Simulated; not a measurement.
# TiO2: levels at named points, part 3 of 3

Aim: the gap, band edges and levels at named points of TiO2.

DFT PBEsol, scalar-relativistic, plane waves, PAW. Steps at another level of theory say so in their titles or inputs.

### Step 9. Results

What follows sums up all 3 parts. Changes of volume or cell count from the first structure of part 1.

```
                                                               quantity                                                                      value
                                                           relaxed cell  a = 3.361 Å, b = 3.361 Å, c = 5.133 Å, α = 90.00°, β = 90.00°, γ = 90.00°
                                                   space group (0.01 Å)                                                         P4_2/nmc (No. 137)
                                                                 volume                                                               9.67 Å³/atom
formation energy (elements from runs with the same settings, not shown)                                                              -3.02 eV/atom
                                                             gap, HSE06                                                          4.02 eV, indirect
```

Relaxation lowered the volume by 4.6 %. The shape changed too: the edges of the input's cell moved by -3.5, -3.5, +2.4 %. At HSE06 the gap is 4.02 eV, from Z to Γ.

Time and hardware: 6 timed runs behind this (inputs of 6 atoms) took 1.9 s to 1.9 min of wall time each (median 8.4 s), on 2 threads of Arm Neoverse V1. Among them: PBEsol single point, 1.9 s; PBEsol cell relaxation (2 runs), 8.1 to 17 s each. The times give a sense of scale, and aren't a controlled comparison. The hosts were shared, so the times are rough. The program was a development build.
